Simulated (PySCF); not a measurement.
# TcCl6−: ligand-field states, part 2 of 2

PySCF 2.14.0. Atoms count from 0. The steps go on from the part before.

## 6. Ligand-field states: state-averaged CASSCF (axial bond length × 1.1)

What the job is given:

```
{"job": {"kind": "lf", "basis": {"metal": "x2c-TZVPall", "ligand": "x2c-SVPall"}, "nevpt": true, "reuse": true}, "charge": -1, "metal": "Tc", "open_shell": "d2"}
Tc     0.000000     0.000000     0.000000
Cl     0.000000     0.000000     2.541000
Cl     0.000000     0.000000    -2.541000
Cl     2.310000     0.000000     0.000000
Cl    -2.310000     0.000000     0.000000
Cl     0.000000     2.310000     0.000000
Cl    -0.000000    -2.310000     0.000000
```

Method: state-averaged CASSCF of the metal d shell, SC-NEVPT2 on the averaged canonical orbitals, state-interaction spin-orbit coupling.

Log:

```text
basis functions 171, electrons 146, active (2e, 5o)
start from the orbitals of the previous structure
stage 1: DIIS on the effective Fock matrix, level shift 0.30
cycle   1  E = -7047.2451536718  dE = -7.047e+03  max|g| = 2.510e+00
cycle   2  E = -7047.6063517021  dE = -3.612e-01  max|g| = 1.695e-01
cycle   3  E = -7047.6210930485  dE = -1.474e-02  max|g| = 4.398e-02
cycle   4  E = -7047.6192030763  dE =  1.890e-03  max|g| = 8.390e-02
cycle   5  E = -7047.6222580466  dE = -3.055e-03  max|g| = 4.857e-02
cycle   6  E = -7047.6240199131  dE = -1.762e-03  max|g| = 1.134e-02
cycle   7  E = -7047.6241851233  dE = -1.652e-04  max|g| = 3.740e-03
cycle   8  E = -7047.6242108391  dE = -2.572e-05  max|g| = 1.953e-03
cycle   9  E = -7047.6242181150  dE = -7.276e-06  max|g| = 1.190e-03
cycle  10  E = -7047.6242199010  dE = -1.786e-06  max|g| = 1.256e-03
cycle  11  E = -7047.6242211330  dE = -1.232e-06  max|g| = 1.048e-03
cycle  12  E = -7047.6242215217  dE = -3.886e-07  max|g| = 8.451e-04
cycle  13  E = -7047.6242217767  dE = -2.551e-07  max|g| = 5.924e-04
cycle  14  E = -7047.6242219514  dE = -1.747e-07  max|g| = 4.044e-04
cycle  15  E = -7047.6242221093  dE = -1.578e-07  max|g| = 3.307e-04
cycle  16  E = -7047.6242220800  dE =  2.926e-08  max|g| = 3.732e-04
cycle  17  E = -7047.6242220854  dE = -5.351e-09  max|g| = 3.718e-04
cycle  18  E = -7047.6242220726  dE =  1.273e-08  max|g| = 3.456e-04
cycle  19  E = -7047.6242220198  dE =  5.279e-08  max|g| = 4.166e-04
cycle  20  E = -7047.6242219086  dE =  1.112e-07  max|g| = 3.780e-04
cycle  21  E = -7047.6242214754  dE =  4.333e-07  max|g| = 5.817e-04
cycle  22  E = -7047.6242205306  dE =  9.448e-07  max|g| = 7.657e-04
cycle  23  E = -7047.6242180777  dE =  2.453e-06  max|g| = 1.359e-03
cycle  24  E = -7047.6242120701  dE =  6.008e-06  max|g| = 2.067e-03
cycle  25  E = -7047.6241964600  dE =  1.561e-05  max|g| = 3.268e-03
cycle  26  E = -7047.6241569809  dE =  3.948e-05  max|g| = 5.207e-03
stage 2: quasi-Newton rotations from the point of smallest gradient
cycle  28  E = -7047.6242221583  dE = -4.904e-08  max|g| = 6.262e-04
cycle  29  E = -7047.6242224018  dE = -2.435e-07  max|g| = 8.365e-05
cycle  30  E = -7047.6242224269  dE = -2.502e-08  max|g| = 4.563e-05
cycle  31  E = -7047.6242224328  dE = -5.910e-09  max|g| = 1.686e-05
cycle  32  E = -7047.6242224332  dE = -4.893e-10  max|g| = 4.799e-06
converged average energy = -7047.6242224332

 mult deg   label        CASSCF/cm-1   NEVPT2/cm-1
   3   1   3A2g                0.0           0.0
   3   2   3Eg               953.0        1204.9
   1   1   1B2g             8569.2        7591.5
   1   1   1B1g             9663.3        7871.0
   1   2   1Eg              9614.5        8682.4
   1   1   1A1g            10144.4        9065.3
   1   1   1A1g            21641.5       18043.3
   3   1   3B2g            22411.8       25968.1
   3   2   3Eg             24939.3       27764.1
   1   1   1B2g            29578.3       31174.3
   1   2   1Eg             30966.1       32039.9
   3   2   3Eg             32603.4       33464.7
   3   1   3A2g            36582.9       36558.9
   1   2   1Eg             37879.9       38321.9
   1   1   1A2g            40187.6       40086.9
   3   1   3B1g            52687.6       54824.6
   1   1   1A1g            58569.4       56565.7
   1   1   1B1g            60754.6       59500.4
   1   1   1A1g            74484.8       69324.6

spin-orbit levels / cm-1
      0.00  x1  3A2g 0.87 3Eg 0.12
    106.96  x2  3A2g 0.87 3Eg 0.13
    972.41  x1  3Eg 0.99
   1003.12  x1  3Eg 0.99
   1724.09  x2  3Eg 0.87 3A2g 0.13
   2023.14  x1  3Eg 1.00
   2222.14  x1  3Eg 0.87 3A2g 0.12
   7961.87  x1  1B2g 0.99
   8276.96  x1  1B1g 0.99
   9045.51  x2  1Eg 0.99
   9451.84  x1  1A1g 0.99
  18434.12  x1  1A1g 0.99
  26230.29  x1  3B2g 0.94 3Eg 0.05
  26267.39  x2  3B2g 0.96
  27924.14  x1  3Eg 1.00
  27937.51  x1  3Eg 0.99
  28158.03  x2  3Eg 0.96
  28251.51  x1  3Eg 0.97
  28421.84  x1  3Eg 0.94 3B2g 0.05
  31543.24  x1  1B2g 0.95 3Eg 0.03
  32419.99  x2  1Eg 0.95 3Eg 0.03
  33734.14  x1  3Eg 0.99
  33793.22  x1  3Eg 0.96 1B2g 0.03
  33818.99  x2  3Eg 0.95 1Eg 0.03
  33887.65  x1  3Eg 0.96 3A2g 0.04
  33953.22  x1  3Eg 0.99
  36872.43  x2  3A2g 0.92 1Eg 0.06
  37056.37  x1  3A2g 0.96 3Eg 0.04
  38834.64  x2  1Eg 0.93 3A2g 0.06
  40512.59  x1  1A2g 0.99
```

Run time: 23 s. Hardware: 1 thread of Arm Neoverse V2, shared host; peak memory 0.5 GiB.

Warnings kept with the result: an active orbital is not mainly the metal shell.

An active orbital is only 60 % metal, under the run's own bar for a metal shell, so levels, ζ, ground spin and magnetism of this run may not be those of the metal's shell and are not read here.

## 7. Ligand-field states: state-averaged CASSCF (axial bond length × 1.2)

Settings changed since step 6:

```diff
@@ -2,4 +2,4 @@
 Tc     0.000000     0.000000     0.000000
-Cl     0.000000     0.000000     2.541000
-Cl     0.000000     0.000000    -2.541000
+Cl     0.000000     0.000000     2.772000
+Cl     0.000000     0.000000    -2.772000
 Cl     2.310000     0.000000     0.000000
```

Level: state-averaged CASSCF of the metal d shell, SC-NEVPT2 on the averaged canonical orbitals, state-interaction spin-orbit coupling.

Log:

```text
basis functions 171, electrons 146, active (2e, 5o)
start from the orbitals of the previous structure
stage 1: DIIS on the effective Fock matrix, level shift 0.30
cycle   1  E = -7046.9060735694  dE = -7.047e+03  max|g| = 3.039e+00
cycle   2  E = -7047.5547704895  dE = -6.487e-01  max|g| = 2.121e-01
cycle   3  E = -7047.5882931212  dE = -3.352e-02  max|g| = 8.805e-02
cycle   4  E = -7047.5851839575  dE =  3.109e-03  max|g| = 1.236e-01
cycle   5  E = -7047.5922779964  dE = -7.094e-03  max|g| = 6.988e-02
cycle   6  E = -7047.5964169354  dE = -4.139e-03  max|g| = 1.648e-02
cycle   7  E = -7047.5967981073  dE = -3.812e-04  max|g| = 8.979e-03
cycle   8  E = -7047.5968946160  dE = -9.651e-05  max|g| = 4.947e-03
cycle   9  E = -7047.5969282892  dE = -3.367e-05  max|g| = 2.998e-03
cycle  10  E = -7047.5969388025  dE = -1.051e-05  max|g| = 1.709e-03
cycle  11  E = -7047.5969421308  dE = -3.328e-06  max|g| = 1.347e-03
cycle  12  E = -7047.5969434608  dE = -1.330e-06  max|g| = 1.127e-03
cycle  13  E = -7047.5969446857  dE = -1.225e-06  max|g| = 8.146e-04
cycle  14  E = -7047.5969446080  dE =  7.776e-08  max|g| = 5.919e-04
cycle  15  E = -7047.5969440155  dE =  5.924e-07  max|g| = 7.856e-04
cycle  16  E = -7047.5969420580  dE =  1.958e-06  max|g| = 1.168e-03
cycle  17  E = -7047.5969361539  dE =  5.904e-06  max|g| = 1.914e-03
cycle  18  E = -7047.5969189460  dE =  1.721e-05  max|g| = 2.881e-03
cycle  19  E = -7047.5968682451  dE =  5.070e-05  max|g| = 4.771e-03
cycle  20  E = -7047.5967194601  dE =  1.488e-04  max|g| = 9.276e-03
cycle  21  E = -7047.5962788735  dE =  4.406e-04  max|g| = 1.706e-02
cycle  22  E = -7047.5949477877  dE =  1.331e-03  max|g| = 3.097e-02
cycle  23  E = -7047.5908942170  dE =  4.054e-03  max|g| = 5.672e-02
stage 2: quasi-Newton rotations from the point of smallest gradient
cycle  25  E = -7047.5969446987  dE = -9.070e-08  max|g| = 1.237e-03
cycle  26  E = -7047.5969456752  dE = -9.766e-07  max|g| = 2.019e-04
cycle  27  E = -7047.5969457654  dE = -9.019e-08  max|g| = 8.895e-05
cycle  28  E = -7047.5969457842  dE = -1.881e-08  max|g| = 2.994e-05
cycle  29  E = -7047.5969457854  dE = -1.146e-09  max|g| = 6.415e-06
converged average energy = -7047.5969457854

 mult deg   label        CASSCF/cm-1   NEVPT2/cm-1
   3   1   3A2g                0.0           0.0
   3   2   3Eg              1129.9        1411.8
   1   1   1B2g             8481.8        7604.6
   1   1   1B1g            10014.4        7946.7
   1   2   1Eg              9879.9        8909.5
   1   1   1A1g            10400.1        9300.0
   1   1   1A1g            21828.1       18199.4
   3   1   3B2g            17179.2       21274.2
   3   2   3Eg             20044.1       23139.9
   1   1   1B2g            23958.5       25930.5
   1   2   1Eg             25288.9       26927.1
   3   2   3Eg             31896.1       33472.8
   3   1   3A2g            36568.3       36690.5
   1   2   1Eg             37855.2       38575.5
   1   1   1A2g            40173.5       40258.3
   1   1   1A1g            49790.2       46784.6
   3   1   3B1g            47615.2       49474.2
   1   1   1B1g            55026.9       53368.1
   1   1   1A1g            73640.7       68785.1

spin-orbit levels / cm-1
      0.00  x1  3A2g 0.88 3Eg 0.11
    112.85  x2  3A2g 0.89 3Eg 0.11
   1176.83  x1  3Eg 0.99
   1217.51  x1  3Eg 0.99
   1908.29  x2  3Eg 0.89 3A2g 0.11
   2207.50  x1  3Eg 1.00
   2401.12  x1  3Eg 0.88 3A2g 0.11
   7953.73  x1  1B2g 0.99
   8348.05  x1  1B1g 0.99
   9259.57  x2  1Eg 0.99
   9678.40  x1  1A1g 0.99
  18556.50  x1  1A1g 0.98
  21541.78  x1  3B2g 0.95 3Eg 0.05
  21577.94  x2  3B2g 0.96
  23201.82  x1  3Eg 1.00
  23235.04  x1  3Eg 0.98
  23520.18  x2  3Eg 0.96
  23727.86  x1  3Eg 0.95 1B2g 0.04
  23932.59  x1  3Eg 0.95 3B2g 0.05
  26400.68  x1  1B2g 0.95 3Eg 0.04
  27371.49  x2  1Eg 0.98
  33581.13  x1  3Eg 1.00
  33586.30  x1  3Eg 1.00
  33762.87  x2  3Eg 0.98
  33985.16  x1  3Eg 0.96 3A2g 0.04
  34054.93  x1  3Eg 0.99
  36994.46  x2  3A2g 0.93 1Eg 0.06
  37187.52  x1  3A2g 0.96 3Eg 0.04
  39074.60  x2  1Eg 0.93 3A2g 0.06
  40681.04  x1  1A2g 0.99
```

Wall time 21 s (1 thread of Arm Neoverse V2, shared host); peak memory 0.5 GiB.

Warnings kept with the result: an active orbital is not mainly the metal shell.

An active orbital is only 57 % metal, under the run's own bar for a metal shell, so levels, ζ, ground spin and magnetism of this run may not be those of the metal's shell and are not read here.

## 8. Summary of results

What follows sums up all 2 parts.

| quantity | value |
| --- | --- |
| ligand-field states | no level gives a usable value |

**Reading.** Steps 2, 3, 4, 5, 6, 7 are set aside: its active space failed the test for the metal's shell.
